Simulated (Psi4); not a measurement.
**BSiN2H5 (SMILES N[SiH]1BN1): SVWN5/cc-pVDZ**

What is the energy change on altering one bond length of BSiN2H5 at SVWN5/cc-pVDZ? 

Program for the calculation: Psi4 1.11.

1 further run of the same task is left out (set aside as unsound or not needed). Runs told in other sessions of the task aren't counted.

## Step 1: The structure to begin with

BSiN2H5 has 9 atoms, charge 0, and is taken as a singlet. SMILES: `N[SiH]1BN1`. The shape is that of a PBE0-D4/def2-TZVP optimisation. This is one conformer, not always the lowest.

Bond lengths: N1–Si2 1.702 Å, Si2–B3 1.914 Å, Si2–N4 1.755 Å, B3–N4 1.389 Å, N1–H5 1.006 Å, N1–H6 1.005 Å, Si2–H7 1.482 Å, B3–H8 1.190 Å, N4–H9 1.011 Å. Some angles: N1–Si2–B3 127.2°, N1–Si2–N4 121.8°, B3–Si2–N4 44.2°, Si2–B3–N4 61.8°, Si2–N4–B3 74.0°, N1–Si2–H7 105.5°, B3–Si2–H7 127.1°, N4–Si2–H7 113.4°, Si2–N1–H5 122.6°, Si2–N1–H6 123.2°.

## Step 2: Energy and forces at SVWN5/cc-pVDZ

The input, bh5n2si.in:

```
memory 2200 mb

molecule molecule1 {
  N     -0.637800     1.588100     0.218200
  Si     0.258900     0.175500     0.530500
  B     -0.233900    -1.625800     0.110200
  N      0.650500    -0.971600    -0.738400
  H     -0.221300     2.503300     0.212900
  H     -1.561800     1.577300    -0.177300
  H      1.441200     0.620900     1.305200
  H     -0.741300    -2.702400     0.114400
  H      1.134000    -1.211600    -1.592900
  symmetry c1
  no_reorient
  no_com
}

set basis cc-pVDZ
set reference rks
set puream true
set e_convergence 1e-09
set d_convergence 1e-08
set scf_type pk
set dft_radial_points 99
set dft_spherical_points 590

e, wfn = gradient("scf", dft_functional={"name": "SVWN5", "x_functionals": {"LDA_X": {}}, "c_functionals": {"LDA_C_VWN": {}}}, return_wfn=True)
```

Command:

```
$ psi4 bh5n2si.in bh5n2si.out -n 1
```

bh5n2si.out:

```text
[...]
  Running in c1 symmetry.
[...]
  Nuclear repulsion =  149.962674332369971
[...]
  Multiplicity = 1
[...]
  Nalpha       = 19
  Nbeta        = 19
[...]
    Number of basis functions: 85
[...]
   @RKS iter   1:  -423.88100330484411    3.04197e-01   1.36303e-02 DIIS/ADIIS
[...]
   @RKS iter  13:  -424.51659197004460   -2.95586e-12   3.24706e-09 DIIS
[...]
    Orbital Energies [Eh]
    ---------------------
    Doubly Occupied:
       1A    -65.129632     2A    -13.854906     3A    -13.840481
       4A     -6.413265     5A     -5.024711     6A     -3.468092
       7A     -3.465817     8A     -3.463755     9A     -0.783498
      10A     -0.760071    11A     -0.523967    12A     -0.451186
      13A     -0.437459    14A     -0.378903    15A     -0.337358
      16A     -0.299622    17A     -0.264404    18A     -0.236350
      19A     -0.193264
[...]
  @RKS Final Energy:  -424.51659197004460
   => Energetics <=
    Nuclear Repulsion Energy =            149.9626743323699714
    One-Electron Energy =                -884.1771403497160691
    Two-Electron Energy =                 348.0457284390500945
    DFT Exchange-Correlation Energy =     -38.3478543917485482
    Empirical Dispersion Energy =           0.0000000000000000
    VV10 Nonlocal Energy =                  0.0000000000000000
    Total Energy =                       -424.5165919700446011
[...]
 Multipole Moments:
 ------------------------------------------------------------------------------------
     Multipole            Electronic (a.u.)      Nuclear  (a.u.)        Total (a.u.)
 ------------------------------------------------------------------------------------
 L = 1.  Multiply by 2.5417464519 to convert [e a0] to [Debye]
 Dipole X            :         -4.8339372            4.9034614            0.0695242
 Dipole Y            :          1.7140849           -1.0752542            0.6388308
 Dipole Z            :         -8.6073765            7.9347710           -0.6726054
 Magnitude           :                                                    0.9302346
[...]
  -Total Gradient:
     Atom            X                  Y                   Z
    ------   -----------------  -----------------  -----------------
       1       -0.001491638511     0.004069776284    -0.003880045252
       2        0.004090711591    -0.003130440014    -0.012632600008
       3       -0.003301716594    -0.004456197334     0.002148407572
       4        0.003614223702     0.005967318479    -0.001500179006
       5       -0.007379396561    -0.014041760810     0.000698408973
       6        0.014786848875     0.000767475540     0.005852568662
       7       -0.006942941245    -0.002461363306    -0.004284339508
       8        0.004230672657     0.008754087368    -0.000245783429
       9       -0.007595876469     0.004530162041     0.013848588312
[...]
```

Run time: 25 s. Hardware: 1 thread of Intel Xeon Platinum 8488C (Sapphire Rapids), shared host; peak memory 0.7 GiB.

## Step 3: The distorted shape at the same level

The input, bh5n2si.xyz:

```xyz
9
BH5N2Si
N     -1.086148     2.294396     0.062051
Si     0.258900     0.175500     0.530500
B     -0.233900    -1.625800     0.110200
N      0.650500    -0.971600    -0.738400
H     -0.669648     3.209596     0.056751
H     -2.010148     2.283596    -0.333449
H      1.441200     0.620900     1.305200
H     -0.741300    -2.702400     0.114400
H      1.134000    -1.211600    -1.592900
```

The input, bh5n2si.py:

```python
import psi4

psi4.set_memory(2200000000)
psi4.set_num_threads(1)
psi4.set_output_file('output.dat', False)

with open('bh5n2si.xyz') as f:
    atoms = ''.join(f.readlines()[2:])
mol = psi4.geometry('0 1\n' + atoms + 'symmetry c1\nno_reorient\nno_com')

psi4.set_options({
    'basis': 'cc-pVDZ',
    'reference': 'rks',
    'puream': True,
    'e_convergence': 1e-09,
    'd_convergence': 1e-08,
    'scf_type': 'pk',
    'dft_radial_points': 99,
    'dft_spherical_points': 590,
})

e = psi4.gradient("scf", dft_functional={"name": "SVWN5", "x_functionals": {"LDA_X": {}}, "c_functionals": {"LDA_C_VWN": {}}}, molecule=mol)
print('gradient / Eh bohr^-1')
print(e.np.round(6))
for k, v in sorted(psi4.core.scalar_variables().items()):
    print(f'{k:45s} {v:18.10f}')
```

Command:

```
$ python bh5n2si.py
```

output.dat:

```text
[...]
  Running in c1 symmetry.
[...]
  Nuclear repulsion =  134.061429513028173
[...]
  Multiplicity = 1
[...]
  Nalpha       = 19
  Nbeta        = 19
[...]
    Number of basis functions: 85
[...]
   @RKS iter   1:  -423.67646348279345    1.28120e-01   1.42606e-02 ADIIS/DIIS
[...]
   @RKS iter  15:  -424.39999047983446   -5.22959e-12   5.82819e-09 DIIS
[...]
    Orbital Energies [Eh]
    ---------------------
    Doubly Occupied:
       1A    -65.179720     2A    -13.891352     3A    -13.803681
       4A     -6.450322     5A     -5.069591     6A     -3.513539
       7A     -3.511721     8A     -3.508084     9A     -0.813378
      10A     -0.677727    11A     -0.553578    12A     -0.442261
      13A     -0.391672    14A     -0.373701    15A     -0.335249
      16A     -0.312467    17A     -0.258174    18A     -0.237208
      19A     -0.139970
[...]
  @RKS Final Energy:  -424.39999047983446
   => Energetics <=
    Nuclear Repulsion Energy =            134.0614295130281732
    One-Electron Energy =                -851.9894842154932348
    Two-Electron Energy =                 331.6984501939398342
    DFT Exchange-Correlation Energy =     -38.1703859713092584
    Empirical Dispersion Energy =           0.0000000000000000
    VV10 Nonlocal Energy =                  0.0000000000000000
    Total Energy =                       -424.3999904798344573
[...]
 Multipole Moments:
 ------------------------------------------------------------------------------------
     Multipole            Electronic (a.u.)      Nuclear  (a.u.)        Total (a.u.)
 ------------------------------------------------------------------------------------
 L = 1.  Multiply by 2.5417464519 to convert [e a0] to [Debye]
 Dipole X            :          3.3850886           -2.7218330            0.6632556
 Dipole Y            :        -11.4623246           10.9370999           -0.5252248
 Dipole Z            :         -5.8404008            5.2790614           -0.5613394
 Magnitude           :                                                    1.0153181
[...]
  -Total Gradient:
     Atom            X                  Y                   Z
    ------   -----------------  -----------------  -----------------
       1       -0.038244494957     0.064707175933    -0.030727159256
       2        0.045791804058    -0.064861825474     0.008533833397
       3        0.000215258678    -0.002113743541     0.006437967551
       4        0.005198163429     0.000932706286    -0.006269092423
       5       -0.016514780403    -0.010588889490     0.003017942868
       6        0.013251208035     0.010188255441     0.010563166231
       7       -0.005645081457    -0.008672141939    -0.002535164898
       8        0.004424086748     0.006923665909    -0.002053688385
       9       -0.008480860462     0.003476864390     0.013033006876
[...]
```

Standard output:

```text
gradient / Eh bohr^-1
[[-0.038244  0.064707 -0.030727]
 [ 0.045792 -0.064862  0.008534]
 [ 0.000215 -0.002114  0.006438]
 [ 0.005198  0.000933 -0.006269]
 [-0.016515 -0.010589  0.003018]
 [ 0.013251  0.010188  0.010563]
 [-0.005645 -0.008672 -0.002535]
 [ 0.004424  0.006924 -0.002054]
 [-0.008481  0.003477  0.013033]]
CURRENT ENERGY                                   -424.3999904798
CURRENT REFERENCE ENERGY                         -424.3999904798
DD SOLVATION ENERGY                                 0.0000000000
DFT FUNCTIONAL TOTAL ENERGY                      -424.3999904798
DFT TOTAL ENERGY                                 -424.3999904798
DFT VV10 ENERGY                                     0.0000000000
DFT XC ENERGY                                     -38.1703859713
GRID ELECTRONS ALPHA                               18.9999999963
GRID ELECTRONS BETA                                18.9999999963
GRID ELECTRONS TOTAL                               37.9999999926
NUCLEAR REPULSION ENERGY                          134.0614295130
ONE-ELECTRON ENERGY                              -851.9894842155
PCM POLARIZATION ENERGY                             0.0000000000
PE ENERGY                                           0.0000000000
SCF ITERATION ENERGY                             -424.3999904798
SCF ITERATIONS                                     15.0000000000
SCF TOTAL ENERGY                                 -424.3999904798
TWO-ELECTRON ENERGY                               331.6984501939
XC GRID RADIAL POINTS                              99.0000000000
XC GRID SPHERICAL POINTS                          590.0000000000
XC GRID TOTAL POINTS                           500444.0000000000
```

Wall time 23 s (1 thread of Intel Xeon Platinum 8488C (Sapphire Rapids), shared host); peak memory 0.69 GiB.

## Step 4: What came out

Level: SVWN5/cc-pVDZ.

```
                                                          quantity          value
                                         first shape: total energy  -424.51659 Eh
                                        first shape: dipole moment         2.36 D
                                          first shape: HOMO energy       -5.26 eV
                                          first shape: LUMO energy       -1.02 eV
                                        first shape: HOMO–LUMO gap        4.24 eV
                             first shape: largest force on an atom     0.845 eV/Å
                                     distorted shape: total energy  -424.39999 Eh
                                    distorted shape: dipole moment         2.58 D
                                      distorted shape: HOMO energy       -3.81 eV
                                      distorted shape: LUMO energy       -2.52 eV
                                    distorted shape: HOMO–LUMO gap        1.29 eV
                         distorted shape: largest force on an atom     4.176 eV/Å
energy change with the N1–Si2 bond stretched from 1.702 to 2.553 Å       3.173 eV
```

**Reading.** With the N1–Si2 bond stretched from 1.702 to 2.553 Å the energy rises by 3.17 eV (306 kJ/mol). The first shape isn't relaxed at this level, so the change isn't measured from a minimum. The largest force (first shape) is 0.84 eV/Å: the shape isn't a stationary point for this species at this level.
